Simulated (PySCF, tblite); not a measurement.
**C2H10Cl2GeSi2: geometry, infrared bands and NMR shifts**

Wanted: the infrared bands and NMR shifts of C2H10Cl2GeSi2 (`C[Si@]([GeH3])(CCl)[SiH2]Cl`), by calculation.

Computed with tblite 0.8.0 and PySCF 2.14.0, with density-fitted response routines of our own, on a single molecule in the gas phase. Atoms are numbered from 0 throughout.

### Step 1. The starting structure

17 atoms, charge 0, multiplicity 1; geometry from: force field or distance geometry start.

Bonds of the start (Å): C0–Si1 1.86, Si1–Ge2 2.28, Si1–C3 1.87, C3–Cl4 1.80, Si1–Si5 2.25, Si5–Cl6 2.09, C0–H7 1.11, C0–H8 1.10, C0–H9 1.09, Ge2–H10 1.55, Ge2–H11 1.55, Ge2–H12 1.55, C3–H13 1.10, C3–H14 1.11, Si5–H15 1.46, Si5–H16 1.47.

### Step 2. Relaxing the molecule with GFN2-xTB

Job settings and geometry (Å):

```
{"job": {"kind": "relax", "xc": "GFN2-xTB", "basis": "xTB"}, "charge": 0, "multiplicity": 1}
C      0.032900     1.875200    -0.489600
Si    -0.109200     0.098100     0.057200
Ge    -1.343200    -1.200300    -1.360400
C     -0.865700     0.090500     1.765500
Cl    -0.221200    -1.347200     2.640700
Si     2.008200    -0.652700     0.123900
Cl     3.177200     0.605200    -1.068200
H      0.639700     2.490400     0.211000
H     -0.984400     2.286200    -0.588800
H      0.542000     1.858400    -1.457800
H     -2.433000    -1.967000    -0.560700
H     -1.967500    -0.280200    -2.445900
H     -0.387000    -2.234200    -1.998400
H     -1.948200    -0.056600     1.684400
H     -0.610800     1.030700     2.298600
H      2.017800    -2.033000    -0.344200
H      2.445400    -0.551600     1.522600
```

Launch:

```console
$ OMP_NUM_THREADS=1 python probes_run.py task.json out
```

This one command runs all jobs of the session in turn.

The program printed:

```text
step      E/eV     max force
  0    -649.44059    1.161
  1    -649.54951    0.760
  2    -649.68229    0.654
  3    -649.73192    0.581
  4    -649.83427    0.624
  5    -649.88107    0.527
  6    -649.93653    0.576
  7    -649.96786    0.533
  8    -649.99529    0.497
  9    -650.00978    0.321
 10    -650.01862    0.235
 11    -650.02435    0.265
 12    -650.02964    0.193
 13    -650.03401    0.137
 14    -650.03693    0.115
 15    -650.03865    0.119
 16    -650.03997    0.101
 17    -650.04133    0.116
 18    -650.04301    0.120
 19    -650.04519    0.179
 20    -650.04753    0.184
 21    -650.04943    0.114
 22    -650.05090    0.118
 23    -650.05242    0.108
 24    -650.05440    0.156
 25    -650.05689    0.171
 26    -650.05936    0.108
 27    -650.06136    0.108
 28    -650.06306    0.109
 29    -650.06489    0.118
 30    -650.06676    0.100
 31    -650.06826    0.083
 32    -650.06941    0.073
 33    -650.07051    0.104
 34    -650.07180    0.132
 35    -650.07327    0.120
 36    -650.07471    0.120
 37    -650.07598    0.112
 38    -650.07712    0.093
 39    -650.07826    0.122
 40    -650.07946    0.118
 41    -650.08049    0.081
 42    -650.08120    0.064
 43    -650.08171    0.065
 44    -650.08220    0.086
 45    -650.08295    0.097
 46    -650.08424    0.119
 47    -650.08612    0.139
 48    -650.08852    0.129
 49    -650.09158    0.165
 50    -650.09484    0.190
 51    -650.08977    0.320
 52    -650.09804    0.123
 53    -650.09916    0.087
 54    -650.10129    0.096
 55    -650.10201    0.071
 56    -650.10357    0.071
 57    -650.10453    0.069
 58    -650.10585    0.079
 59    -650.10700    0.076
 60    -650.10787    0.058
 61    -650.10839    0.036
 62    -650.10854    0.033
 63    -650.10865    0.031
 64    -650.10883    0.032
 65    -650.10911    0.050
 66    -650.10945    0.052
 67    -650.10971    0.035
 68    -650.10985    0.029
 69    -650.10995    0.030
 70    -650.11006    0.030
 71    -650.11021    0.031
 72    -650.11040    0.037
 73    -650.11058    0.028
 74    -650.11074    0.025
 75    -650.11089    0.023
 76    -650.11102    0.030
 77    -650.11115    0.030
 78    -650.11129    0.031
 79    -650.11146    0.040
 80    -650.11166    0.042
 81    -650.11194    0.051
 82    -650.11232    0.066
 83    -650.11276    0.058
 84    -650.11319    0.053
 85    -650.11355    0.049
 86    -650.11390    0.052
 87    -650.11423    0.045
 88    -650.11449    0.045
 89    -650.11467    0.028
 90    -650.11479    0.033
 91    -650.11493    0.042
 92    -650.11514    0.040
 93    -650.11530    0.028
 94    -650.11542    0.021
 95    -650.11551    0.024
 96    -650.11563    0.034
 97    -650.11579    0.039
 98    -650.11596    0.032
 99    -650.11609    0.026
100    -650.11621    0.032
101    -650.11641    0.051
102    -650.11677    0.077
103    -650.11734    0.096
104    -650.11796    0.087
105    -650.11843    0.046
106    -650.11871    0.049
107    -650.11901    0.056
108    -650.11960    0.072
109    -650.12088    0.092
110    -650.12309    0.119
111    -650.12511    0.157
112    -650.11285    0.354
113    -650.12574    0.255
114    -650.12234    0.252
115    -650.12793    0.065
116    -650.12862    0.092
117    -650.12951    0.161
118    -650.13111    0.076
119    -650.13227    0.056
120    -650.13612    0.085
121    -650.13693    0.074
122    -650.13755    0.058
123    -650.13784    0.044
124    -650.13804    0.034
125    -650.13822    0.037
126    -650.13830    0.023
127    -650.13838    0.021
128    -650.13844    0.019
129    -650.13852    0.018
130    -650.13860    0.020
131    -650.13868    0.019
132    -650.13872    0.014
133    -650.13874    0.014
134    -650.13878    0.015
135    -650.13883    0.014
136    -650.13890    0.016
137    -650.13896    0.016
138    -650.13902    0.015
139    -650.13908    0.017
140    -650.13915    0.018
141    -650.13924    0.017
142    -650.13932    0.014
143    -650.13937    0.012
144    -650.13940    0.010
```

Hardware: 1 thread of Arm Neoverse N1, shared host.

The steps of the relaxation: (not every step is listed) (the energy doesn't fall at every step)

| step | energy from step 0 (eV) | largest force (eV/Å) |
| --- | --- | --- |
| 0 | 0.0000 | 1.1605 |
| 1 | -0.1089 | 0.7597 |
| 2 | -0.2417 | 0.6545 |
| 3 | -0.2913 | 0.5806 |
| 4 | -0.3937 | 0.6240 |
| 5 | -0.4405 | 0.5267 |
| 6 | -0.4959 | 0.5760 |
| 7 | -0.5273 | 0.5333 |
| 8 | -0.5547 | 0.4972 |
| 21 | -0.6088 | 0.1143 |
| 34 | -0.6312 | 0.1325 |
| 47 | -0.6455 | 0.1388 |
| 60 | -0.6673 | 0.0576 |
| 73 | -0.6700 | 0.0277 |
| 86 | -0.6733 | 0.0516 |
| 99 | -0.6755 | 0.0258 |
| 112 | -0.6723 | 0.3537 |
| 125 | -0.6976 | 0.0367 |
| 138 | -0.6984 | 0.0153 |
| 139 | -0.6985 | 0.0171 |
| 140 | -0.6986 | 0.0180 |
| 141 | -0.6986 | 0.0166 |
| 142 | -0.6987 | 0.0142 |
| 143 | -0.6988 | 0.0124 |
| 144 | -0.6988 | 0.0099 |

Close pairs (by a distance rule), those that changed most:

| bond | before (Å) | after (Å) | change (Å) |
| --- | --- | --- | --- |
| Si1–Si5 | 2.248 | 2.337 | +0.090 |
| Si1–Ge2 | 2.284 | 2.367 | +0.082 |
| Si5–Cl6 | 2.090 | 2.026 | -0.064 |
| Si1–C3 | 1.868 | 1.930 | +0.062 |
| Ge2–H10 | 1.554 | 1.498 | -0.056 |
| Ge2–H11 | 1.554 | 1.504 | -0.050 |
| Ge2–H12 | 1.546 | 1.497 | -0.050 |
| C0–Si1 | 1.865 | 1.911 | +0.046 |

The end geometry stands in the next job.

### Step 3. Vibrational analysis with GFN2-xTB

Job settings and geometry (Å):

```
{"job": {"kind": "ir", "xc": "GFN2-xTB", "basis": "xTB"}, "charge": 0, "multiplicity": 1}
C     -0.154113     2.016412    -0.473415
Si     0.029795     0.179085     0.016955
Ge    -1.349490    -1.235059    -1.286323
C     -0.763793    -0.014913     1.765424
Cl    -1.184380    -1.739519     1.919431
Si     2.249931    -0.536872     0.159339
Cl     3.325977     0.442772    -1.250312
H      0.315359     2.675891     0.251195
H     -1.198926     2.305204    -0.558265
H      0.316706     2.198275    -1.435066
H     -2.793893    -1.253350    -0.889175
H     -1.393555    -0.901995    -2.752054
H     -0.941665    -2.674875    -1.274178
H     -1.690539     0.542858     1.878182
H     -0.106622     0.231194     2.595280
H      2.427786    -1.963171    -0.118027
H      2.904424    -0.259907     1.441098
```

The program printed:

```text
mode    cm-1     km/mol
  1       9.8      1.15
  2      29.5      1.77
  3      66.3      0.23
  4      79.5      1.98
  5      93.0      1.50
  6     105.9      0.14
  7     121.9      5.29
  8     141.9      0.85
  9     142.2      2.64
 10     165.5     12.33
 11     235.3      8.97
 12     300.4      6.80
 13     362.3      8.99
 14     393.4     18.15
 15     398.5     27.72
 16     433.2     44.85
 17     505.6     33.32
 18     563.8     10.43
 19     641.5     35.70
 20     661.6    707.40
 21     705.3     28.75
 22     724.5      5.25
 23     738.2     71.11
 24     777.4    542.90
 25     793.6    172.12
 26     807.2     38.78
 27     816.2    136.65
 28     883.4    141.43
 29     895.7    114.00
 30    1080.3      4.43
 31    1172.1      1.23
 32    1359.3     12.67
 33    1433.4      7.77
 34    1469.2      2.50
 35    1474.7      1.69
 36    1936.9    202.42
 37    2015.7    497.92
 38    2041.5    419.98
 39    2206.5    267.52
 40    2234.7    120.13
 41    2987.4      4.88
 42    2995.6      7.79
 43    3021.0     14.18
 44    3031.7     15.50
 45    3041.3     19.58
```

Hardware: 1 thread of Arm Neoverse N1, shared host.

The strongest bands and the atoms that carry them (share of the mass-weighted mode):

| cm⁻¹ | km/mol | atoms |
| --- | --- | --- |
| 662 | 707.4 | H15 44 %, H16 39 % |
| 777 | 542.9 | H15 15 %, H12 14 %, H16 14 %, H10 13 % |
| 794 | 172.1 | H16 24 %, H15 24 %, H9 16 % |
| 883 | 141.4 | H10 48 %, H12 34 %, H11 17 % |
| 1937 | 202.4 | H11 53 %, H10 27 %, H12 20 % |
| 2016 | 497.9 | H11 45 %, H10 40 %, H12 13 % |
| 2042 | 420.0 | H12 66 %, H10 31 % |
| 2206 | 267.5 | H16 78 %, H15 18 % |

### Step 4. Nuclear shieldings: PBE0/pcSseg-1

Same as in step 3 but for these lines:

```diff
@@ -1,2 +1,2 @@
-{"job": {"kind": "ir", "xc": "GFN2-xTB", "basis": "xTB"}, "charge": 0, "multiplicity": 1}
+{"job": {"kind": "nmr", "xc": "PBE0", "basis": "pcSseg-1"}, "charge": 0, "multiplicity": 1}
 C     -0.154113     2.016412    -0.473415
```

Method: GIAO PBE0/pcSseg-1 NMR shielding, non-relativistic, gas phase.

The program printed:

```text
coarse grid: 67952 points
cycle   1  E = -3657.4030216320  dE = -2.865e-01  |g| = 8.998e-01  |ddm| = 3.857e+00
cycle   2  E = -3657.3847957238  dE =  1.823e-02  |g| = 8.827e-01  |ddm| = 1.124e+00
cycle   3  E = -3657.4751116915  dE = -9.032e-02  |g| = 8.958e-02  |ddm| = 7.138e-01
cycle   4  E = -3657.4766235010  dE = -1.512e-03  |g| = 2.928e-02  |ddm| = 1.435e-01
cycle   5  E = -3657.4768647172  dE = -2.412e-04  |g| = 5.137e-03  |ddm| = 4.260e-02
cycle   6  E = -3657.4768700761  dE = -5.359e-06  |g| = 1.872e-03  |ddm| = 6.950e-03
final grid: 136520 points
cycle   7  E = -3657.4768725553  dE =  5.447e-07  |g| = 2.505e-03  |ddm| = 5.555e-03
cycle   8  E = -3657.4768710449  dE =  1.510e-06  |g| = 3.560e-03  |ddm| = 6.099e-03
cycle   9  E = -3657.4768740811  dE = -3.036e-06  |g| = 2.082e-04  |ddm| = 3.449e-03
cycle  10  E = -3657.4768740929  dE = -1.183e-08  |g| = 3.192e-05  |ddm| = 2.888e-04
cycle  11  E = -3657.4768740931  dE = -1.710e-10  |g| = 3.602e-06  |ddm| = 3.332e-05
converged SCF energy = -3657.4768740931

GIAO shielding tensors (ppm)
atom      isotropic    diamagn.    paramagn.     s11        s22        s33       span
  0 C      189.695     252.552     -62.857    183.501    191.780    193.804     10.303
  1 Si     371.715     879.629    -507.913    314.981    377.738    422.426    107.445
  2 Ge    1684.703    2756.563   -1071.860   1651.843   1671.990   1730.275     78.432
  3 C      153.469     253.831    -100.362    131.612    140.691    188.104     56.492
  4 Cl     880.621    1147.550    -266.930    750.455    855.173   1036.234    285.779
  5 Si     374.758     877.269    -502.512    326.262    360.244    437.767    111.504
  6 Cl    1067.306    1147.763     -80.457    986.783   1095.298   1119.836    133.053
  7 H       31.332      30.292       1.040     26.700     28.232     39.065     12.365
  8 H       31.130      30.569       0.561     25.961     29.441     37.987     12.025
  9 H       31.204      30.356       0.847     26.359     28.946     38.306     11.947
 10 H       28.286      29.833      -1.547     21.134     23.813     39.910     18.777
 11 H       28.604      29.644      -1.041     21.785     22.972     41.054     19.269
 12 H       28.325      29.585      -1.260     21.619     23.455     39.901     18.282
 13 H       28.730      31.060      -2.330     23.211     27.765     35.215     12.004
 14 H       28.670      30.819      -2.148     23.523     27.516     34.972     11.449
 15 H       26.207      27.759      -1.552     21.899     26.088     30.633      8.734
 16 H       26.299      27.883      -1.584     21.522     25.939     31.436      9.914
```

Wall time 84 s (1 thread of Arm Neoverse N1, shared host); peak memory 1.1 GiB.

The references, computed at this level on geometries of the same kind, shield at (ppm): 1H TMS 31.72, 13C TMS 186.9, 29Si TMS 349.2, 73Ge GeMe4 1331, 35Cl HCl 950. Their shielding less the atom's gives the shift. The references are single molecules in the gas phase. Atoms listed in one row are averaged.

| atoms | environment | σ (ppm) | δ (ppm) |
| --- | --- | --- | --- |
| C3 | sp3 CH2 bonded to Cl and Si | 153.5 | 33.5 |
| C0 | methyl carbon bonded to Si | 189.7 | -2.8 |
| H15 | hydrogen on a silicon bonded to Cl, Si | 26.21 | 5.51 |
| H16 | hydrogen on a silicon bonded to Cl, Si | 26.30 | 5.42 |
| H10, H11, H12 | hydrogen on a germanium bonded to Si | 28.40 | 3.31 |
| H14 | hydrogen on an sp3 CH2 bonded to Cl and Si | 28.67 | 3.05 |
| H13 | hydrogen on an sp3 CH2 bonded to Cl and Si | 28.73 | 2.99 |
| H7, H8, H9 | hydrogen on a methyl carbon bonded to Si | 31.22 | 0.50 |
| Si1 | silicon bonded to 2 C, Ge, Si | 371.7 | -22.6 |
| Si5 | silicon bonded to Cl, Si, 2 H | 374.8 | -25.6 |
| Ge2 | germanium bonded to Si, 3 H | 1685 | -354 |
| Cl4 | chlorine bonded to C | 881 | 69 |
| Cl6 | chlorine bonded to Si | 1067 | -118 |

Charges from the same density, by scheme (e):

| atoms | Mulliken | IAO | Hirshfeld | ESP fit |
| --- | --- | --- | --- | --- |
| C0 | -0.59 | -0.69 | -0.21 | -0.73 |
| Si1 | 0.37 | 0.50 | 0.22 | 0.50 |
| Ge2 | -0.11 | 0.17 | 0.17 | 0.04 |
| C3 | -0.48 | -0.51 | -0.13 | -0.50 |
| Cl4 | -0.15 | -0.09 | -0.04 | -0.12 |
| Si5 | 0.52 | 0.52 | 0.25 | 0.15 |
| Cl6 | -0.32 | -0.32 | -0.13 | -0.17 |

Mayer bond orders: C0–Si1 0.98, Si1–Ge2 0.89, Si1–C3 0.83, C3–Cl4 0.95, Si1–Si5 0.86, Si5–Cl6 0.95.

### Step 5. Summary of results

| quantity | value |
| --- | --- |
| strongest single infrared mode (GFN2-xTB) | 662 cm⁻¹, 707 km/mol |
| zero-point energy (GFN2-xTB) | 65.9 kcal/mol |
| 13C shifts against TMS (PBE0/pcSseg-1) | 33.5, -2.8 ppm |
| 1H shifts against TMS (PBE0/pcSseg-1, means over atoms taken as alike) | 5.51, 5.42, 3.31, 3.05, 2.99, 0.50 ppm |
| 29Si shifts against TMS (PBE0/pcSseg-1) | -22.6, -25.6 ppm |
| 73Ge shifts against GeMe4 (PBE0/pcSseg-1) | -354 ppm |
| 35Cl shifts against HCl (PBE0/pcSseg-1) | 69, -118 ppm |

**Reading.** The optimisation took 144 steps and gained 0.699 eV; among the close pairs (by a distance rule), Si1–Si5 changed most, from 2.248 to 2.337 Å. No mode is imaginary among the 45: a minimum at this level. The strongest single mode, at 662 cm⁻¹, moves mainly H15 and H16. GFN2-xTB is a fitted tight-binding method: band positions and strengths are rough. Its intensities can rank the bands wrongly. The most deshielded carbon is C3 (sp3 CH2 bonded to Cl and Si), at 33.5 ppm: deshielded by the electronegative neighbour. At PBE0/pcSseg-1: The largest span, 286 ppm, is at Cl4, where the paramagnetic term is -267 ppm. Spin-orbit coupling is left out, which matters for shieldings and couplings at and beside the heavy atoms.
